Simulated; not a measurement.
# ThAs2 (UAs2 type): from the first guess to the electronic structure, part 3 of 3

What volume does ThAs2 (UAs2 type) take, and is it a metal or an insulator at this level? The pressure is brought towards zero step by step, and the electronic structure follows.

DFT PBE, scalar-relativistic, plane waves, PAW.

## (10) A single point with the electronic structure

input.yaml reads:

```yaml
crystal:
  lattice:
    - [4.12770442, 0.0, 0.0]
    - [0.0, 4.12770442, 0.0]
    - [0.0, 0.0, 8.5272156662]
  atoms:
    - { symbol: Th, position: [0.5, 0.0, 0.2808798156] }
    - { symbol: Th, position: [0.0, 0.5, 0.7191201844] }
    - { symbol: As, position: [0.5, 0.0, 0.6394140328] }
    - { symbol: As, position: [0.0, 0.5, 0.3605859672] }
    - { symbol: As, position: [0.0, 0.0, 0.0] }
    - { symbol: As, position: [0.5, 0.5, 0.0] }
basis:
  ecutwfc: 420
  ecutrho_ratio: 4
kpoints:
  mp_grid: { grid: [8, 8, 4] }
  band_path:
    path:
      - [[0.0, 0.0, 0.0], [0.0, 0.5, 0.0], [0.5, 0.5, 0.0], [0.0, 0.0, 0.0], [0.0, 0.0, 0.5], [0.0, 0.5, 0.5], [0.5, 0.5, 0.5], [0.0, 0.0, 0.5]]
      - [[0.0, 0.5, 0.0], [0.0, 0.5, 0.5]]
      - [[0.5, 0.5, 0.0], [0.5, 0.5, 0.5]]
    npoints: 14
hamiltonian:
  xc: pbe
scf:
  occupations: { method: gaussian, width: 0.05 }
  n_extra_bands: 24
output:
  forces: true
  stress: true
  eigenvalues: true
  populations: true
  hubbard: { sites: [{ species: Th, l: f }] }
  dos: { projected: true, de: 0.02, nscf_kmesh: { grid: [12, 12, 6] } }
  bader: true
  write_density: true
  write_potential: true
  elf: true
  volumetric_format: npy
```

On the command line:

```
dft run input.yaml --threads 4 --pin off --max-ram 8192MiB --backend cpu --events-out ev --progress --plain --runs-dir out
```

The program printed:

```text
Warning: RAYON_NUM_THREADS=4 ignored (pool sized by the plan → 4); use --threads N
Th: projections on atomic orbitals take those of the free atom [Xe 4f14 5d10] 5f0 6s2 6p6 6d2 7s2, of charge +0.00 (hamiltonian.pseudopotentials.projection_atoms); the dataset's partial waves leave at most 9.8e-5 of an orbital's norm unspanned inside its sphere
scf.n_extra_bands = 24 over 42 filled bands (N_el = 84.0): the run solves 66 bands
Engine: dft, x86_64-unknown-linux-gnu
Pseudopotentials: kind: paw
Pseudopotential: Th, paw, valence charge 12, recommended cutoff 420 eV (normal), Th.paw
Pseudopotential: As, paw, valence charge 15, recommended cutoff 420 eV (normal), As.paw
Functional definition: PBE
  parameter kappa = 0.804
  parameter beta = 0.06672455060314922
  exchange = pbe_x(kappa = kappa, mu = beta*pi^2/3)
  correlation = pbe_c(beta = beta)
Crystal: 6 atoms, lattice volume = 145.286 Å³
Basis set: ecut = 420 eV, 2813 PW (Γ), exchange–correlation on 60×60×120 points (8 copies of the dense FFT grid, shifted against one another)
Bands: 66, of which v1, the nominal top of the filled ones, is band 42 counted from 1 (41 counted from 0)
Symmetry: 16 space group operations
Space group: P4/nmm (ITA 129), of the structure as read, at distance tolerance 5.3e-5 Å
k-points: 45 of 256
Non-local potential: Th, projectors of the file, l = 0: 3, l = 1: 2, l = 2: 2, l = 3: 3
Non-local potential: As, projectors of the file, l = 0: 2, l = 1: 2, l = 2: 3, l = 3: 1
PAW form: soft (Blöchl's): semilocal exchange-correlation on the pseudo side does not see the compensation charge
PAW one-centre angular grid: Th, 590 points (default); XC on 64 Gauss nodes
PAW one-centre angular grid: As, 590 points (default); XC on 64 Gauss nodes
Initial density: superposition of atomic densities (neutral atoms: chi_scale 0, normalization atom), corrected by the library's trained network
Initial wavefunctions: pseudopotential atomic-orbital guess
Functional: x = pbe(κ = 0.804, μ = 0.2195149727645171), c = pbe(β = 0.06672455060314922)
SCF iter   1: F=—  HF=-45898.144400 eV  |F-HF|=—  |Δ(HF+E_count)|=         —  Δρ=5.80e-3  dr2=2.91e-2  ethr=1.77e-3  ⟨swp⟩=5.2  Hψ=9965  notcnv=0  defer=210
preconditioner: auto → Kerker (q_TF=auto, 2.490 Å⁻¹)  [metal: Δε(μ)=0.049 eV  Ē_g=11.467 eV  σ=0.050 eV  W_gap=0.50  n_scr=38 (ndim 8)  ℏωp=19.5 eV  f_vac=0.000  D(μ)=2.25/eV (n_scr^D=8)]
SCF iter   2: F=—  HF=-45898.151979 eV  |F-HF|=—  |Δ(HF+E_count)|=   7.58e-3  Δρ=3.36e-3  dr2=9.32e-3  ethr=3.46e-5  ⟨swp⟩=1.6  Hψ=3725  notcnv=0  defer=478
SCF iter   3: F=—  HF=-45898.157079 eV  |F-HF|=—  |Δ(HF+E_count)|=   5.10e-3  Δρ=3.32e-4  dr2=1.42e-4  ethr=1.11e-5  ⟨swp⟩=2.0  Hψ=3249  notcnv=0  defer=478
SCF iter   4: F=—  HF=-45898.157079 eV  |F-HF|=—  |Δ(HF+E_count)|=   1.13e-7  Δρ=1.44e-4  dr2=2.55e-5  ethr=1.69e-7  ⟨swp⟩=2.0  Hψ=3985  notcnv=0  defer=478
SCF iter   5: F=—  HF=-45898.157102 eV  |F-HF|=—  |Δ(HF+E_count)|=   2.33e-5  Δρ=5.90e-5  dr2=5.70e-6  ethr=3.03e-8  ⟨swp⟩=2.0  Hψ=3957  notcnv=0  defer=478
SCF iter   6: F=—  HF=-45898.157104 eV  |F-HF|=—  |Δ(HF+E_count)|=   1.42e-6  Δρ=1.54e-5  dr2=9.49e-7  ethr=6.79e-9  ⟨swp⟩=2.0  Hψ=3930  notcnv=0  defer=478
SCF iter   7: F=—  HF=-45898.157104 eV  |F-HF|=—  |Δ(HF+E_count)|=   5.58e-8  Δρ=6.84e-6  dr2=1.07e-7  ethr=1.13e-9  ⟨swp⟩=2.0  Hψ=3959  notcnv=0  defer=478
SCF iter   8: F=-45898.157104 eV  HF=-45898.157104 eV  |F-HF|=2.41e-8  |Δ(HF+E_count)|=   3.74e-8  Δρ=2.17e-6  dr2=2.62e-8  ethr=1.19e-10  ⟨swp⟩=13.7  Hψ=21506  notcnv=0
SCF 1 converged in 8 iterations: F = -45898.157104 eV  dr2 = 2.62e-8
NSCF: frozen V_eff on 129 k-points
NSCF: frozen V_eff on 112 k-points
SCF converged after 8 iterations
Free energy (F): -45898.157104 eV
Harris-Foulkes:  -45898.157104 eV  (|F-HF|=2.41e-8)
Internal energy: -45898.153966 eV  (E = F + TS)
E sigma→0 (E₀):  -45898.155535 eV
Entropy (-TS):   -0.003137 eV (-0.523 meV/atom)
Fermi energy:    12.615367 eV
--- Per-component energies (eV) ---
  E_band       = -811.434229
  E_kinetic    = 864.425255
  E_local      = -7492.974033  (includes V_loc(G=0)·N_el)
  E_nonlocal   = -2365.050432
  E_hartree    = 4010.493427
  E_xc         = -1096.243643
  E_vxc        = -674.359687  (∫ρ·V_xc dr)
  E_paw        = -31437.883265  (= ΣΔE_a)
  E_vpaw       = 835.537078  (= ΣTr[D̂ρ^β])
  E_aug_tail   = 0.000034  (compensation charges beyond the density's cutoff)
  E_ewald      = -8380.921309
  E_smearing   = -0.003137  (= −TS)
  E_closure    = 0.000000  (closes the sum)
  Σ components = -45898.157104   (vs F -45898.157104, Δ=0.00e0)
--- Forces (eV/Å), atoms counted from 1 ---
  atom   1  Th    -0.00000000     0.00000000     0.00130465
  atom   2  Th     0.00000000     0.00000000    -0.00130465
  atom   3  As     0.00000000     0.00000000    -0.00046610
  atom   4  As    -0.00000000     0.00000000     0.00046610
  atom   5  As     0.00000000     0.00000000    -0.00000000
  atom   6  As    -0.00000000     0.00000000    -0.00000000
  max |Σ_I F_I| component: 8.67e-19 eV/Å
--- Stress (GPa, compression-positive) ---
        0.013473      -0.000000      -0.000000
       -0.000000       0.013473      -0.000000
       -0.000000      -0.000000      -0.026816
  P = ⅓ Tr σ = 0.0000 GPa (0.000 kbar)
--- Band table (eV; the first three rows and the last of 45) ---
  k-point 0: bands = ["-26.4114", "-26.4071", "-22.7901", "-22.7718", "-22.7450", "-22.7219", "-22.6614", "-22.6614", "-22.6488", "-22.6488", "-22.6292", "-22.6047", "-21.6575", "-21.6573", "-21.6399", "-21.6399", "-21.6381", "-21.6381", "-21.6161", "-21.6148", "-21.6017", "-21.6009", "-4.7975", "-4.4194", "-4.2910", "-4.2910", "-4.2462", "-4.2462", "0.3745", "2.7466", "2.7895", "4.8464", "8.9803", "9.4395", "9.4395", "9.9510", "10.9583", "11.5676", "11.5676", "12.4378", "12.4725", "12.4725", "13.5701", "14.4402", "14.7581", "14.7581", "14.9938", "15.0129", "15.0129", "15.0294", "15.1643", "15.2958", "15.4715", "15.7203", "15.9717", "15.9717", "16.0436", "16.2193", "16.2193", "16.5865", "16.6751", "16.6751", "16.7661", "17.4518", "17.4518", "17.6382"]
  k-point 1: bands = ["-26.4111", "-26.4074", "-22.7901", "-22.7718", "-22.7450", "-22.7219", "-22.6614", "-22.6614", "-22.6488", "-22.6488", "-22.6292", "-22.6046", "-21.6575", "-21.6573", "-21.6399", "-21.6399", "-21.6381", "-21.6381", "-21.6161", "-21.6148", "-21.6017", "-21.6009", "-4.7487", "-4.4808", "-4.2870", "-4.2870", "-4.2502", "-4.2502", "0.4853", "2.4401", "2.9349", "4.8468", "9.1380", "9.4551", "9.4551", "10.1655", "10.8879", "11.5085", "11.5085", "12.5142", "12.5142", "12.6945", "12.8808", "14.1195", "14.7579", "14.7815", "14.7815", "14.9422", "14.9422", "15.1666", "15.3924", "15.4473", "15.4908", "15.7801", "15.8674", "15.8674", "16.0029", "16.4538", "16.4538", "16.6409", "16.7149", "16.7149", "16.9069", "17.4750", "17.4750", "17.6025"]
  k-point 2: bands = ["-26.4108", "-26.4077", "-22.7901", "-22.7718", "-22.7450", "-22.7219", "-22.6614", "-22.6614", "-22.6488", "-22.6488", "-22.6292", "-22.6046", "-21.6575", "-21.6573", "-21.6399", "-21.6399", "-21.6381", "-21.6381", "-21.6161", "-21.6148", "-21.6017", "-21.6009", "-4.6409", "-4.6009", "-4.2819", "-4.2819", "-4.2554", "-4.2554", "0.6149", "2.2212", "2.9768", "4.8471", "9.2204", "9.4712", "9.4712", "10.7366", "10.8277", "11.4526", "11.4526", "11.9196", "12.5538", "12.5538", "13.0866", "13.6842", "14.7951", "14.7951", "14.8734", "14.8807", "14.8807", "15.1689", "15.4277", "15.4588", "15.6953", "15.8170", "15.8170", "15.8859", "15.9114", "16.7002", "16.7002", "16.7157", "16.7157", "16.8891", "16.9113", "17.5359", "17.5359", "17.5701"]
  k-point 44: bands = ["-26.3833", "-26.3833", "-22.7593", "-22.7593", "-22.7572", "-22.7572", "-22.6623", "-22.6623", "-22.6476", "-22.6476", "-22.6140", "-22.6140", "-21.6576", "-21.6576", "-21.6403", "-21.6403", "-21.6382", "-21.6382", "-21.6129", "-21.6129", "-21.5997", "-21.5997", "-4.6854", "-4.6854", "-4.6650", "-4.6650", "-4.4195", "-4.4195", "2.6608", "2.6608", "2.8574", "2.8574", "7.5626", "7.5626", "9.8396", "9.8396", "11.0941", "11.0941", "11.7954", "11.7954", "12.3662", "12.3662", "14.7821", "14.7821", "14.9892", "14.9892", "15.2233", "15.2233", "15.3299", "15.3299", "15.4382", "15.4382", "15.6578", "15.6578", "15.7016", "15.7016", "17.0084", "17.0084", "17.1222", "17.1222", "17.4569", "17.4569", "17.7479", "17.7479", "19.2520", "19.2520"]
--- Löwdin populations: 6 sites ---
  site symbol       q [e]
     0     Th     11.7221
     1     Th     11.7221
     2     As     15.2077
     3     As     15.2077
     4     As     15.0038
     5     As     15.0038
  spilling = 0.001580 (of n_electrons = 84.000000)
--- Bader charges: 6 sites ---
  site symbol  charge [e]  shift [e]
     0     Th      1.8150     0.0000
     1     Th      1.8150     0.0000
     2     As     -1.2416     0.0000
     3     As     -1.2416     0.0000
     4     As     -0.5735     0.0000
     5     As     -0.5734     0.0000
  estimated error of the sums over rays = 5.9e-4 e
--- Occupation matrices: 2 shells (Löwdin-built; ε = 2.00e-2, provisional) ---
  Th0 f_5F: site group C4v (4mm)
  Th0 f_5F -      Tr n = 0.3122  λ = 0.028 0.028 0.036 0.039 0.044 0.069 0.069  [5× z3 0.20 E(0.40) | 2× xz2 0.31 E(1.00)]
  Th1 f_5F: site group C4v (4mm)
  Th1 f_5F -      Tr n = 0.3122  λ = 0.028 0.028 0.036 0.039 0.044 0.069 0.069  [5× z3 0.20 E(0.40) | 2× xz2 0.31 E(1.00)]
  Tr n, λ and their labels are of the run-group-symmetrised matrices; stabiliser: 32 of 32 elements of G0×{1,Θ} (closed), max defect 2.9e-16 at τ = 4.2e-3
```

Run time: 26 s. Hardware: 4 threads of Intel Xeon Platinum 8488C (Sapphire Rapids), shared host; peak memory 1.1 GiB.

This gives: volume 24.214 Å³/atom, pressure 0.00 GPa, metallic.

From the band file, the three levels under and over the Fermi level at the path's corners (eV, zero at the Fermi level):

```csv
point,filled,empty
Γ,-0.18 -0.14 -0.14,0.95 1.82 2.14
X,-0.77 -0.46 -0.46,2.18 2.18 2.54
M,-1.71 -0.25 -0.25,2.01 2.01 2.69
Z,-0.70 -0.06 -0.06,0.47 1.07 2.18
R,-1.18 -0.90 -0.90,0.19 0.19 2.14
A,-0.82 -0.25 -0.25,2.17 2.17 2.37
```

Bands that cross the Fermi level on the path (counted from 0), with the number of crossings: 41: 8, 42: 7, 43: 3.

The density of states, summed over windows 1 eV wide (Fermi level at zero):

```csv
from,to,total,Th 5f,As 4p,Th 6d
-7,-6,0.00,0.00,0.00,0.00
-6,-5,0.00,0.00,0.00,0.00
-5,-4,1.14,0.02,0.85,0.16
-4,-3,3.03,0.06,2.00,0.52
-3,-2,4.51,0.10,2.84,1.20
-2,-1,6.77,0.35,4.23,1.86
-1,0,4.36,0.60,2.89,0.63
0,1,1.82,0.38,1.03,0.29
1,2,3.10,1.49,0.63,0.77
2,3,15.11,12.13,0.58,1.76
3,4,12.60,9.24,0.94,1.94
```

Below -7 eV the file holds 5.7 more states, down to its end at -10 eV.

How the shells are filled (orbitals counted by the eigenvalues of the occupation matrices):

```csv
shell,channel,electrons,over 0.8,0.2 to 0.8,under 0.2
Th 5f (atom 1),each spin,0.31,0,0,7
```

Density in a lattice plane of the grid's cell (edges 4.13 and 8.53 Å, at 0.000 of the third edge), which holds Th and As.

Ten even steps from ' ' (0.04 e/Å³) to '@' (33.84 e/Å³):
```
::..                  ..
                        
                        
                        
                        
            ..          
          ==%%==        
          ::==::        
                        
                        
                        
                        
                        
                        
                        
                        
                        
                        
::..                  ..
@@==                  ==
```
Columns run along the first of these edges and rows up along the second, over one cell in 12 and 20 even steps from the bottom left corner. Atoms in the plane (fractional): Th at (0.50, 0.28), As at (0.50, 0.64), As at (0.00, 0.00).

ELF in the same plane.

Values, 12 rows by 6 columns:
```
0.66 0.65 0.19 0.04 0.19 0.65
0.65 0.36 0.14 0.18 0.14 0.36
0.14 0.35 0.65 0.61 0.65 0.35
0.16 0.65 0.63 0.19 0.63 0.65
0.11 0.55 0.65 0.35 0.65 0.55
0.06 0.19 0.56 0.65 0.56 0.19
0.11 0.06 0.22 0.60 0.22 0.06
0.16 0.15 0.81 0.32 0.81 0.15
0.14 0.19 0.83 0.05 0.83 0.19
0.65 0.32 0.51 0.68 0.51 0.32
0.66 0.70 0.28 0.08 0.28 0.70
0.39 0.53 0.37 0.09 0.37 0.53
```
Columns run along the first of these edges and rows up along the second, over one cell in 6 and 12 even steps from the bottom left corner. Atoms in the plane (fractional): Th at (0.50, 0.28), As at (0.50, 0.64), As at (0.00, 0.00).

Both are smooth fields of the valence electrons: close to the nuclei they are not physical.

Outside the cores ELF peaks at 0.77 beside As, off the lines to its neighbours, 1.2 Å from As; 0.70 on the As–Th line, 1.1 Å from As.

## (11) Summary of results

This closing draws on all 3 parts. Changes of volume or cell count from the first structure of part 1.

| quantity | value |
| --- | --- |
| space group | P4/nmm (No. 129) |
| conventional cell | a = 4.128 Å, b = 4.128 Å, c = 8.527 Å, α = 90.00°, β = 90.00°, γ = 90.00° |
| volume | 24.214 Å³/atom |
| pressure | 0.00 GPa |
| gap | none (metal) |
| states at the Fermi level | about 2.9 (mean within 0.5 eV; 2.1 at the level itself) per eV per cell |
| Bader charges | Th +1.81; As -1.24, -0.57 e |
| highest ELF outside the cores | 0.77, about 1.2 Å from As |

In words: From the first run shown, the volume went from 25.77 to 24.21 Å³/atom (-6.0 %) in 7 runs, where the pressure is zero within 0.01 GPa. Relaxing shape and atoms at fixed volume gained 667 meV/atom in step 3. The shape changed strongly (edges by -7, -7, +9 %), so the end may no longer be the structure type named at the start. It comes out metallic; the largest share of the states at the Fermi level is As 4p (66 % of the projected weight). The Bader partition leaves Th most positive, at +1.81 e. Spin–orbit coupling is left out, though the cell holds Th; in elements this heavy it can shift levels and gaps by tenths of an eV.
